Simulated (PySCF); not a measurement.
# CH₆ClGaSi: core binding energies at several levels of theory

Aim: compute the core binding energies of CH₆ClGaSi (`Cl[SiH2][CH2][GaH2]`) at several levels, and see how far they spread and what each costs.

The runs use PySCF 2.14.0, with density-fitted response routines of our own; the level of theory stands in each step. All values are computed, except where a source is named. Atoms are numbered from 0 throughout.

## 1. The starting structure

10 atoms, charge 0, multiplicity 1; geometry from: GFN2-xTB. The atoms were then displaced at random by about 0.01 Å, so the start is not that level's minimum.

Bonds of the start (Å): Cl0–Si1 2.21, Si1–C2 1.87, C2–Ga3 2.12, Si1–H4 1.45, Si1–H5 1.46, C2–H6 1.09, C2–H7 1.10, Ga3–H8 1.57, Ga3–H9 1.53.

## 2. Optimising the geometry at PBE0-D3(BJ)/def2-SVP

Job settings and geometry (Å):

```
{"job": {"xc": "PBE0", "basis": "def2-SVP", "d3": "d3bj", "grid": 1, "shake": 0.01, "kind": "geom"}, "charge": 0, "multiplicity": 1}
Cl    -0.264730    -1.972160     0.228220
Si    -1.384350    -0.146520    -0.330470
C      0.031530     1.059790    -0.165550
Ga     1.473790    -0.377770     0.417650
H     -2.445310    -0.159420     0.663610
H     -1.866730    -0.509800    -1.658870
H     -0.142130     1.839760     0.583120
H      0.288840     1.580120    -1.102400
H      1.855130    -0.464860     1.940810
H      2.504400    -0.870070    -0.597180
```

Started as:

```console
$ OMP_NUM_THREADS=1 python probes_run.py task.json out
```

This one command runs all jobs of the session in turn.

Output:

```text
step   0  E = -2715.20932304  max force = 0.029251
step   1  E = -2715.21966387  max force = 0.008654
step   2  E = -2715.22014966  max force = 0.004247
step   3  E = -2715.22033013  max force = 0.002412
step   4  E = -2715.22045624  max force = 0.002486
step   5  E = -2715.22056814  max force = 0.002399
step   6  E = -2715.22062041  max force = 0.000943
step   7  E = -2715.22063116  max force = 0.000458
step   8  E = -2715.22063161  max force = 0.000419
optimisation converged
```

Run time: 47 s. Hardware: 1 thread of Arm Neoverse V2, shared host; peak memory 0.46 GiB.

The steps of the relaxation:

| step | energy from step 0 (eV) | largest force component (eV/Å) |
| --- | --- | --- |
| 0 | 0.0000 | 1.5041 |
| 1 | -0.2814 | 0.4450 |
| 2 | -0.2946 | 0.2184 |
| 3 | -0.2995 | 0.1240 |
| 4 | -0.3029 | 0.1278 |
| 5 | -0.3060 | 0.1234 |
| 6 | -0.3074 | 0.0485 |
| 7 | -0.3077 | 0.0236 |
| 8 | -0.3077 | 0.0215 |

Distances of close pairs at the start and the end, largest changes first:

| bond | before (Å) | after (Å) | change (Å) |
| --- | --- | --- | --- |
| Cl0–Ga3 | 2.367 | 2.777 | +0.411 |
| C2–Ga3 | 2.118 | 2.011 | -0.107 |
| Cl0–Si1 | 2.213 | 2.140 | -0.073 |
| Ga3–H9 | 1.528 | 1.568 | +0.040 |
| Si1–H4 | 1.454 | 1.489 | +0.035 |
| Si1–H5 | 1.459 | 1.489 | +0.030 |
| Si1–C2 | 1.867 | 1.845 | -0.023 |
| C2–H6 | 1.095 | 1.101 | +0.006 |

The next job starts from the end point, and lists it.

| at the end point | value |
| --- | --- |
| point group (found at 0.08 Å tolerance) | Cs |
| rotational constants (GHz, main isotopes) | 3.995, 1.918, 1.355 |
| dipole moment (D) | 2.23 |

## 3. Core holes by ΔSCF: SCAN, X2C

Job settings and geometry (Å):

```
{"job": {"kind": "xps"}, "charge": 0, "multiplicity": 1}
Cl    -0.270995    -2.133076     0.257677
Si    -1.322174    -0.347182    -0.277448
C     -0.022263     0.957609    -0.173835
Ga     1.595160    -0.082315     0.416532
H     -2.428405    -0.242994     0.713696
H     -1.868658    -0.621199    -1.635081
H     -0.285731     1.728378     0.566272
H      0.151333     1.430574    -1.152262
H      1.905502    -0.138161     1.952886
H      2.595778    -0.568185    -0.689025
```

Method: delta-SCF UKS SCAN, pcX-2 on the ionised atom, pcseg-1 elsewhere, spin-free X2C.

Output:

```text
ground state, core basis on atom 0 (Cl), 149 functions
  cycle   1  E = -2733.09950746  |g| = 4.99e-01
  cycle   2  E = -2733.03714067  |g| = 6.64e-01
  cycle   3  E = -2733.15992171  |g| = 7.11e-02
  cycle   4  E = -2733.16137267  |g| = 3.95e-02
  cycle   5  E = -2733.16174451  |g| = 8.23e-03
  cycle   6  E = -2733.16176866  |g| = 1.93e-03
  cycle   7  E = -2733.16176887  |g| = 5.90e-04
  cycle   8  E = -2733.16176683  |g| = 1.31e-04
  E(ground) = -2733.43913718 Eh
hole in Cl 1s of atom 0
  cycle   1  E = -2627.94994060  |g| = 5.47e+00
  cycle   2  E = -2628.39512419  |g| = 2.17e+00
  cycle   3  E = -2628.89655226  |g| = 7.79e-01
  cycle   4  E = -2629.15410869  |g| = 2.85e-01
  cycle   5  E = -2629.19065544  |g| = 1.47e-01
  cycle   6  E = -2629.20273250  |g| = 2.28e-02
  cycle   7  E = -2629.20295841  |g| = 5.34e-03
  cycle   8  E = -2629.20297675  |g| = 2.19e-03
  cycle   9  E = -2629.20297918  |g| = 4.10e-04
  E(ion) = -2629.48847535 Eh   <S^2> = 0.7520   hole on atom = 1.000   binding energy = 2828.642 eV
hole in Cl 2p of atom 0
  cycle   1  E = -2725.08718121  |g| = 1.71e+00
  cycle   2  E = -2725.07102920  |g| = 1.27e+00
  cycle   3  E = -2725.51812313  |g| = 2.57e-01
  cycle   4  E = -2725.54453298  |g| = 1.60e-01
  cycle   5  E = -2725.55908764  |g| = 4.63e-02
  cycle   6  E = -2725.56034397  |g| = 9.06e-03
  cycle   7  E = -2725.56038684  |g| = 4.26e-03
  cycle   8  E = -2725.56039814  |g| = 6.54e-04
  cycle   9  E = -2725.56039929  |g| = 1.76e-04
  E(ion) = -2725.84583217 Eh   <S^2> = 0.7519   hole on atom = 1.001   binding energy = 206.624 eV
  2p3/2 = 206.050 eV   2p1/2 = 207.703 eV
ground state, core basis on atom 1 (Si), 149 functions
  cycle   1  E = -2733.07202483  |g| = 2.89e-01
  cycle   2  E = -2733.07206301  |g| = 4.26e-02
  cycle   3  E = -2733.07195295  |g| = 3.75e-02
  cycle   4  E = -2733.07224430  |g| = 1.02e-02
  cycle   5  E = -2733.07227483  |g| = 1.47e-03
  cycle   6  E = -2733.07227843  |g| = 1.79e-04
  E(ground) = -2733.32514831 Eh
hole in Si 1s of atom 1
  cycle   1  E = -2664.10049411  |g| = 4.35e+00
  cycle   2  E = -2662.71528249  |g| = 2.48e+00
  cycle   3  E = -2661.00622637  |g| = 1.83e+00
  cycle   4  E = -2665.07085174  |g| = 3.50e-01
  cycle   5  E = -2665.12721072  |g| = 2.37e-01
  cycle   6  E = -2665.15685931  |g| = 1.02e-01
  cycle   7  E = -2665.16314738  |g| = 2.28e-02
  cycle   8  E = -2665.16347946  |g| = 6.40e-03
  cycle   9  E = -2665.16350750  |g| = 1.69e-03
  cycle  10  E = -2665.16350862  |g| = 8.04e-04
  cycle  11  E = -2665.16350945  |g| = 2.11e-04
  E(ion) = -2665.42248741 Eh   <S^2> = 0.7525   hole on atom = 1.000   binding energy = 1847.726 eV
hole in Si 2p of atom 1
  cycle   1  E = -2728.75935325  |g| = 1.24e+00
  cycle   2  E = -2727.18882509  |g| = 1.60e+00
  cycle   3  E = -2728.81932038  |g| = 5.56e-01
  cycle   4  E = -2729.08365487  |g| = 8.55e-02
  cycle   5  E = -2729.08759371  |g| = 5.49e-02
  cycle   6  E = -2729.08930046  |g| = 1.69e-02
  cycle   7  E = -2729.08945915  |g| = 5.59e-03
  cycle   8  E = -2729.08947982  |g| = 1.86e-03
  cycle   9  E = -2729.08948294  |g| = 6.96e-04
  cycle  10  E = -2729.08948160  |g| = 1.89e-04
  E(ion) = -2729.35171675 Eh   <S^2> = 0.7521   hole on atom = 1.003   binding energy = 108.123 eV
  2p3/2 = 107.835 eV   2p1/2 = 108.465 eV
ground state, core basis on atom 2 (C), 138 functions
  cycle   1  E = -2732.97700657  |g| = 5.97e-02
  cycle   2  E = -2732.97698901  |g| = 2.31e-02
  cycle   3  E = -2732.97703019  |g| = 2.00e-02
  cycle   4  E = -2732.97714030  |g| = 3.50e-03
  cycle   5  E = -2732.97714795  |g| = 6.97e-04
  cycle   6  E = -2732.97715059  |g| = 9.53e-05
  E(ground) = -2733.27135920 Eh
hole in C 1s of atom 2
  cycle   1  E = -2721.73468663  |g| = 1.51e+00
  cycle   2  E = -2720.91613777  |g| = 1.88e+00
  cycle   3  E = -2722.26931107  |g| = 3.47e-01
  cycle   4  E = -2722.31537864  |g| = 1.32e-01
  cycle   5  E = -2722.32489421  |g| = 4.84e-02
  cycle   6  E = -2722.32629669  |g| = 6.61e-03
  cycle   7  E = -2722.32632652  |g| = 3.08e-03
  cycle   8  E = -2722.32633444  |g| = 9.15e-04
  cycle   9  E = -2722.32633502  |g| = 3.57e-04
  E(ion) = -2722.61912121 Eh   <S^2> = 0.7687   hole on atom = 1.000   binding energy = 289.862 eV
```

Wall time 24 s (1 thread of Arm Neoverse V2, shared host); peak memory 0.47 GiB.

Binding energies by hole, beside the orbital energy of the ground state; the difference holds orbital relaxation and, for a density functional, its self-interaction error:

| hole | stands for | environment | ΔSCF (eV; 2p as the shell's mean) | −ε (eV) | ⟨S²⟩ |
| --- | --- | --- | --- | --- | --- |
| Cl1s on Cl0 | Cl0 | chlorine bonded to Si | 2828.64 | 2763.9 | 0.752 |
| Cl2p on Cl0 | Cl0 | chlorine bonded to Si | 206.60 | 193.7 | 0.752 |
| Si1s on Si1 | Si1 | silicon bonded to C, Cl, 2 H | 1847.73 | 1794.6 | 0.753 |
| Si2p on Si1 | Si1 | silicon bonded to C, Cl, 2 H | 108.05 | 97.4 | 0.752 |
| C1s on C2 | C2 | sp3 CH2 bonded to Ga and Si | 289.86 | 273.6 | 0.769 |

With the spin-orbit splitting: Cl0 2p3/2 206.05, 2p1/2 207.70 eV; Si1 2p3/2 107.83, 2p1/2 108.47 eV. The table gives each 2p level as the mean over the whole 2p shell (two parts 2p3/2, one part 2p1/2), which differs a little from the single hole in the log.

## 4. Core-electron binding energies: B3LYP, X2C

Same as in step 3 but for these lines:

```diff
@@ -1,2 +1,2 @@
-{"job": {"kind": "xps"}, "charge": 0, "multiplicity": 1}
+{"job": {"kind": "xps", "xc": "B3LYP"}, "charge": 0, "multiplicity": 1}
 Cl    -0.270995    -2.133076     0.257677
```

Level: delta-SCF UKS B3LYP, pcX-2 on the ionised atom, pcseg-1 elsewhere, spin-free X2C.

Output:

```text
ground state, core basis on atom 0 (Cl), 149 functions
  cycle   1  E = -2733.25478702  |g| = 4.43e-01
  cycle   2  E = -2733.22670122  |g| = 5.41e-01
  cycle   3  E = -2733.30494297  |g| = 5.39e-02
  cycle   4  E = -2733.30573047  |g| = 2.53e-02
  cycle   5  E = -2733.30588987  |g| = 3.94e-03
  cycle   6  E = -2733.30589356  |g| = 9.37e-04
  cycle   7  E = -2733.30589527  |g| = 1.71e-04
  E(ground) = -2733.30934375 Eh
hole in Cl 1s of atom 0
  cycle   1  E = -2628.18871715  |g| = 5.52e+00
  cycle   2  E = -2628.80639043  |g| = 2.09e+00
  cycle   3  E = -2629.30881618  |g| = 5.89e-01
  cycle   4  E = -2629.42355764  |g| = 2.01e-01
  cycle   5  E = -2629.44141562  |g| = 8.67e-02
  cycle   6  E = -2629.44544492  |g| = 4.78e-03
  cycle   7  E = -2629.44545849  |g| = 1.99e-03
  cycle   8  E = -2629.44546056  |g| = 1.97e-04
  E(ion) = -2629.44898308 Eh   <S^2> = 0.7512   hole on atom = 1.000   binding energy = 2826.184 eV
hole in Cl 2p of atom 0
  cycle   1  E = -2725.25554317  |g| = 1.66e+00
  cycle   2  E = -2725.37278811  |g| = 1.17e+00
  cycle   3  E = -2725.71408064  |g| = 1.41e-01
  cycle   4  E = -2725.71936932  |g| = 1.07e-01
  cycle   5  E = -2725.72570672  |g| = 2.16e-02
  cycle   6  E = -2725.72595885  |g| = 3.04e-03
  cycle   7  E = -2725.72596308  |g| = 6.44e-04
  cycle   8  E = -2725.72596429  |g| = 1.81e-04
  E(ion) = -2725.72945961 Eh   <S^2> = 0.7520   hole on atom = 1.001   binding energy = 206.259 eV
  2p3/2 = 205.635 eV   2p1/2 = 207.284 eV
ground state, core basis on atom 1 (Si), 149 functions
  cycle   1  E = -2733.19010894  |g| = 1.66e-01
  cycle   2  E = -2733.19019648  |g| = 3.95e-02
  cycle   3  E = -2733.19024278  |g| = 2.47e-02
  cycle   4  E = -2733.19036495  |g| = 6.17e-03
  cycle   5  E = -2733.19037667  |g| = 1.01e-03
  cycle   6  E = -2733.19037513  |g| = 9.66e-05
  E(ground) = -2733.19385015 Eh
hole in Si 1s of atom 1
  cycle   1  E = -2664.25644384  |g| = 4.39e+00
  cycle   2  E = -2663.05087751  |g| = 2.41e+00
  cycle   3  E = -2663.83768918  |g| = 1.39e+00
  cycle   4  E = -2665.31350157  |g| = 2.12e-01
  cycle   5  E = -2665.32177242  |g| = 1.72e-01
  cycle   6  E = -2665.33711307  |g| = 4.07e-02
  cycle   7  E = -2665.33807857  |g| = 7.01e-03
  cycle   8  E = -2665.33810353  |g| = 3.26e-03
  cycle   9  E = -2665.33811136  |g| = 5.54e-04
  cycle  10  E = -2665.33811029  |g| = 1.63e-04
  E(ion) = -2665.34161694 Eh   <S^2> = 0.7518   hole on atom = 1.000   binding energy = 1846.353 eV
hole in Si 2p of atom 1
  cycle   1  E = -2728.88568538  |g| = 1.23e+00
  cycle   2  E = -2728.68665569  |g| = 1.17e+00
  cycle   3  E = -2729.16487985  |g| = 2.86e-01
  cycle   4  E = -2729.21526674  |g| = 7.76e-02
  cycle   5  E = -2729.21846092  |g| = 2.76e-02
  cycle   6  E = -2729.21893357  |g| = 4.51e-03
  cycle   7  E = -2729.21894318  |g| = 1.91e-03
  cycle   8  E = -2729.21894562  |g| = 4.85e-04
  E(ion) = -2729.22242176 Eh   <S^2> = 0.7527   hole on atom = 1.002   binding energy = 108.068 eV
  2p3/2 = 107.776 eV   2p1/2 = 108.403 eV
ground state, core basis on atom 2 (C), 138 functions
  cycle   1  E = -2733.12247904  |g| = 4.41e-02
  cycle   2  E = -2733.12242645  |g| = 2.33e-02
  cycle   3  E = -2733.12249337  |g| = 1.79e-02
  cycle   4  E = -2733.12257978  |g| = 2.33e-03
  cycle   5  E = -2733.12258176  |g| = 2.58e-04
  E(ground) = -2733.12584281 Eh
hole in C 1s of atom 2
  cycle   1  E = -2721.88639637  |g| = 1.52e+00
  cycle   2  E = -2721.21908764  |g| = 1.83e+00
  cycle   3  E = -2722.43534457  |g| = 2.76e-01
  cycle   4  E = -2722.46600501  |g| = 8.24e-02
  cycle   5  E = -2722.46970215  |g| = 2.71e-02
  cycle   6  E = -2722.47016295  |g| = 2.97e-03
  cycle   7  E = -2722.47017117  |g| = 1.22e-03
  cycle   8  E = -2722.47017242  |g| = 4.89e-04
  E(ion) = -2722.47343978 Eh   <S^2> = 0.7605   hole on atom = 1.000   binding energy = 289.867 eV
```

Run time: 34 s. Hardware: 1 thread of Arm Neoverse V2, shared host; peak memory 0.61 GiB.

Binding energies by hole, beside the orbital energy of the ground state; the difference holds orbital relaxation and, for a density functional, its self-interaction error:

| hole | stands for | environment | ΔSCF (eV; 2p as the shell's mean) | −ε (eV) | ⟨S²⟩ |
| --- | --- | --- | --- | --- | --- |
| Cl1s on Cl0 | Cl0 | chlorine bonded to Si | 2826.18 | 2772.3 | 0.751 |
| Cl2p on Cl0 | Cl0 | chlorine bonded to Si | 206.18 | 196.4 | 0.752 |
| Si1s on Si1 | Si1 | silicon bonded to C, Cl, 2 H | 1846.35 | 1804.2 | 0.752 |
| Si2p on Si1 | Si1 | silicon bonded to C, Cl, 2 H | 107.99 | 100.0 | 0.753 |
| C1s on C2 | C2 | sp3 CH2 bonded to Ga and Si | 289.87 | 276.8 | 0.761 |

With the spin-orbit splitting: Cl0 2p3/2 205.64, 2p1/2 207.28 eV; Si1 2p3/2 107.78, 2p1/2 108.40 eV. The table gives each 2p level as the mean over the whole 2p shell (two parts 2p3/2, one part 2p1/2), which differs a little from the single hole in the log.

## 5. X-ray photoelectron lines: PBE0, X2C

Same as in step 4 but for these lines:

```diff
@@ -1,2 +1,2 @@
-{"job": {"kind": "xps", "xc": "B3LYP"}, "charge": 0, "multiplicity": 1}
+{"job": {"kind": "xps", "xc": "PBE0"}, "charge": 0, "multiplicity": 1}
 Cl    -0.270995    -2.133076     0.257677
```

With the program's defaults for keys left out, this is: delta-SCF UKS PBE0, pcX-2 on the ionised atom, pcseg-1 elsewhere, spin-free X2C.

Output:

```text
ground state, core basis on atom 0 (Cl), 149 functions
  cycle   1  E = -2732.58702721  |g| = 3.86e-01
  cycle   2  E = -2732.57662295  |g| = 4.30e-01
  cycle   3  E = -2732.62561855  |g| = 4.13e-02
  cycle   4  E = -2732.62604027  |g| = 2.13e-02
  cycle   5  E = -2732.62615627  |g| = 3.10e-03
  cycle   6  E = -2732.62616155  |g| = 7.02e-04
  cycle   7  E = -2732.62615886  |g| = 1.31e-04
  E(ground) = -2732.62951253 Eh
hole in Cl 1s of atom 0
  cycle   1  E = -2627.52956754  |g| = 5.51e+00
  cycle   2  E = -2628.24014573  |g| = 1.97e+00
  cycle   3  E = -2628.69175713  |g| = 4.99e-01
  cycle   4  E = -2628.77313358  |g| = 1.65e-01
  cycle   5  E = -2628.78561113  |g| = 6.40e-02
  cycle   6  E = -2628.78779465  |g| = 3.67e-03
  cycle   7  E = -2628.78779999  |g| = 1.56e-03
  cycle   8  E = -2628.78780012  |g| = 1.54e-04
  E(ion) = -2628.79118284 Eh   <S^2> = 0.7512   hole on atom = 1.000   binding energy = 2825.585 eV
hole in Cl 2p of atom 0
  cycle   1  E = -2724.58125744  |g| = 1.66e+00
  cycle   2  E = -2724.75439893  |g| = 1.09e+00
  cycle   3  E = -2725.04405905  |g| = 1.19e-01
  cycle   4  E = -2725.04800013  |g| = 8.86e-02
  cycle   5  E = -2725.05239819  |g| = 1.64e-02
  cycle   6  E = -2725.05254337  |g| = 2.23e-03
  cycle   7  E = -2725.05254859  |g| = 6.41e-04
  cycle   8  E = -2725.05254604  |g| = 1.57e-04
  E(ion) = -2725.05590091 Eh   <S^2> = 0.7524   hole on atom = 1.001   binding energy = 206.088 eV
  2p3/2 = 205.467 eV   2p1/2 = 207.111 eV
ground state, core basis on atom 1 (Si), 149 functions
  cycle   1  E = -2732.50863380  |g| = 2.10e-01
  cycle   2  E = -2732.50868276  |g| = 3.29e-02
  cycle   3  E = -2732.50868443  |g| = 2.71e-02
  cycle   4  E = -2732.50886634  |g| = 4.49e-03
  cycle   5  E = -2732.50887292  |g| = 8.64e-04
  cycle   6  E = -2732.50887404  |g| = 6.00e-05
  E(ground) = -2732.51237553 Eh
hole in Si 1s of atom 1
  cycle   1  E = -2663.60591531  |g| = 4.38e+00
  cycle   2  E = -2663.81170328  |g| = 2.01e+00
  cycle   3  E = -2664.37250030  |g| = 7.16e-01
  cycle   4  E = -2664.65106082  |g| = 2.40e-01
  cycle   5  E = -2664.68568400  |g| = 4.28e-02
  cycle   6  E = -2664.68676342  |g| = 1.37e-02
  cycle   7  E = -2664.68688173  |g| = 2.98e-03
  cycle   8  E = -2664.68688688  |g| = 1.25e-03
  cycle   9  E = -2664.68688696  |g| = 2.59e-04
  E(ion) = -2664.69041683 Eh   <S^2> = 0.7519   hole on atom = 1.000   binding energy = 1845.529 eV
hole in Si 2p of atom 1
  cycle   1  E = -2728.21719838  |g| = 1.22e+00
  cycle   2  E = -2728.11043932  |g| = 1.07e+00
  cycle   3  E = -2728.50553624  |g| = 2.59e-01
  cycle   4  E = -2728.54675506  |g| = 6.31e-02
  cycle   5  E = -2728.54894908  |g| = 2.03e-02
  cycle   6  E = -2728.54921198  |g| = 3.07e-03
  cycle   7  E = -2728.54921449  |g| = 1.44e-03
  cycle   8  E = -2728.54921673  |g| = 4.96e-04
  E(ion) = -2728.55271559 Eh   <S^2> = 0.7534   hole on atom = 1.002   binding energy = 107.748 eV
  2p3/2 = 107.459 eV   2p1/2 = 108.083 eV
ground state, core basis on atom 2 (C), 138 functions
  cycle   1  E = -2732.44170424  |g| = 5.87e-02
  cycle   2  E = -2732.44168713  |g| = 1.76e-02
  cycle   3  E = -2732.44167157  |g| = 1.89e-02
  cycle   4  E = -2732.44177271  |g| = 1.38e-03
  cycle   5  E = -2732.44177112  |g| = 1.73e-04
  E(ground) = -2732.44513139 Eh
hole in C 1s of atom 2
  cycle   1  E = -2721.22244465  |g| = 1.52e+00
  cycle   2  E = -2720.71054812  |g| = 1.70e+00
  cycle   3  E = -2721.77418991  |g| = 2.64e-01
  cycle   4  E = -2721.80324624  |g| = 6.94e-02
  cycle   5  E = -2721.80587235  |g| = 2.25e-02
  cycle   6  E = -2721.80619142  |g| = 2.82e-03
  cycle   7  E = -2721.80619971  |g| = 1.25e-03
  cycle   8  E = -2721.80620186  |g| = 5.17e-04
  cycle   9  E = -2721.80620172  |g| = 1.01e-04
  E(ion) = -2721.80957421 Eh   <S^2> = 0.7641   hole on atom = 1.000   binding energy = 289.408 eV
```

Wall time 34 s (1 thread of Arm Neoverse V2, shared host); peak memory 0.61 GiB.

Binding energies by hole, beside the orbital energy of the ground state; the difference holds orbital relaxation and, for a density functional, its self-interaction error:

| hole | stands for | environment | ΔSCF (eV; 2p as the shell's mean) | −ε (eV) | ⟨S²⟩ |
| --- | --- | --- | --- | --- | --- |
| Cl1s on Cl0 | Cl0 | chlorine bonded to Si | 2825.58 | 2777.3 | 0.751 |
| Cl2p on Cl0 | Cl0 | chlorine bonded to Si | 206.01 | 197.8 | 0.752 |
| Si1s on Si1 | Si1 | silicon bonded to C, Cl, 2 H | 1845.53 | 1807.9 | 0.752 |
| Si2p on Si1 | Si1 | silicon bonded to C, Cl, 2 H | 107.67 | 100.7 | 0.753 |
| C1s on C2 | C2 | sp3 CH2 bonded to Ga and Si | 289.41 | 278.3 | 0.764 |

With the spin-orbit splitting: Cl0 2p3/2 205.47, 2p1/2 207.11 eV; Si1 2p3/2 107.46, 2p1/2 108.08 eV. The table gives each 2p level as the mean over the whole 2p shell (two parts 2p3/2, one part 2p1/2), which differs a little from the single hole in the log.

(Continued in part 2 of 3.)
